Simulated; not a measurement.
# Lu2Sc3N: one candidate of a structure search

The task: take a trial cell of Lu2Sc3N to zero force and stress.

Method: DFT PBE, scalar-relativistic, plane waves, PAW.

3 further runs of the same task are left out: 2 that didn't finish, 1 set aside as unsound or not needed.

### Step 1. The system as given

The structure is hexagonal, space group P6/mmm (No. 191). Conventional cell: a = 5.049 Å, b = 5.049 Å, c = 5.319 Å, α = 90.00°, β = 90.00°, γ = 120.00°. Lu (site symmetry -6m2) is surrounded by 2 Sc at 2.66 Å and 3 Lu at 2.92 Å and 3 N at 2.92 Å. Around Sc (site symmetry -6m2) lie 2 Lu at 2.66 Å and 6 Sc at 2.92 Å. Sc (site symmetry 6/mmm) is surrounded by 2 N at 2.66 Å and 6 Sc at 2.92 Å. Around N (site symmetry 6/mmm) lie 2 Sc at 2.66 Å and 6 Lu at 2.92 Å.

Structure file:

```
Lu Sc N
1.0
     5.04942    0.00000    0.00000
    -2.52471    4.37292    0.00000
     0.00000    0.00000    5.31933
Lu Sc N
2 3 1
Direct
  0.33333 0.66667 0.50000
  0.66667 0.33333 0.50000
  0.33333 0.66667 0.00000
  0.66667 0.33333 0.00000
  0.00000 0.00000 0.00000
  0.00000 0.00000 0.50000
```

A structure generator made this guess: random cell by space group and Wyckoff sites (P6/mmm, No. 191). The dimensions are guesses.

### Step 2. A first look at the guess

File input.yaml:

```yaml
crystal:
  lattice:
    - [5.04941669, 0.0, 0.0]
    - [-2.52470835, 4.37292313, 0.0]
    - [0.0, 0.0, 5.3193294]
  atoms:
    - { symbol: Lu, position: [0.33333333, 0.66666667, 0.5] }
    - { symbol: Lu, position: [0.66666667, 0.33333333, 0.5] }
    - { symbol: Sc, position: [0.33333333, 0.66666667, 0.0] }
    - { symbol: Sc, position: [0.66666667, 0.33333333, 0.0] }
    - { symbol: Sc, position: [0.0, 0.0, 0.0] }
    - { symbol: "N", position: [0.0, 0.0, 0.5] }
basis:
  ecutwfc: 420
kpoints:
  mp_grid: { grid: [6, 6, 4] }
hamiltonian:
  xc: pbe
scf:
  occupations: { method: gaussian, width: 0.1 }
  lower_state_search: "off"
output:
  forces: true
  stress: true
  eigenvalues: true
```

Started as:

```
> dft run input.yaml --threads 1 --pin off --max-ram 2560MiB --backend cpu --events-out ev --progress --plain --runs-dir out
```

The program printed, shortened:

```text
Warning: RAYON_NUM_THREADS=1 ignored (pool sized by the plan → 1); use --threads N
[...]
Pseudopotentials: kind: paw
Pseudopotential: Lu, paw, valence charge 25, recommended cutoff 420 eV (normal), Lu.paw
Pseudopotential: Sc, paw, valence charge 11, recommended cutoff 420 eV (normal), Sc.paw
Pseudopotential: N, paw, valence charge 5, recommended cutoff 420 eV (normal), N.paw
Functional definition: PBE
[...]
Crystal: 6 atoms, lattice volume = 117.455 Å³
Basis set: ecut = 420 eV, 2291 PW (Γ), exchange–correlation on 72×72×72 points (8 copies of the dense FFT grid, shifted against one another)
Bands: 53, of which v1, the nominal top of the filled ones, is band 44 counted from 1 (43 counted from 0)
Symmetry: 24 space group operations
[...]
SCF converged after 9 iterations
Free energy (F): -36251.354454 eV
[...]
E sigma→0 (E₀):  -36251.337624 eV
Entropy (-TS):   -0.033660 eV (-5.610 meV/atom)
Fermi energy:    13.386264 eV
[...]
--- Forces (eV/Å), atoms counted from 1 ---
  atom   1  Lu     0.00000000     0.00000000     0.00000000
  atom   2  Lu    -0.00000000    -0.00000000     0.00000000
  atom   3  Sc     0.00000000     0.00000000     0.00000000
  atom   4  Sc     0.00000000     0.00000000     0.00000000
  atom   5  Sc     0.00000000     0.00000000     0.00000000
  atom   6  N      0.00000000    -0.00000000     0.00000000
[...]
--- Stress (GPa, compression-positive) ---
        5.295399      -0.000000       0.000000
       -0.000000       5.295399       0.000000
        0.000000       0.000000      10.835728
  P = ⅓ Tr σ = 7.1422 GPa (71.422 kbar)
--- Band table (eV; the first three rows and the last of 21) ---
[...]
```

Run time: 9.2 s. Hardware: 1 thread of Arm Neoverse V2, shared host; peak memory 0.44 GiB.

The probe gives pressure 7.1 GPa, largest force 0.00 eV/Å, gap on this mesh none (metal). A cheap, loose relaxation comes first.

(Part 1 of 3 ends here.)
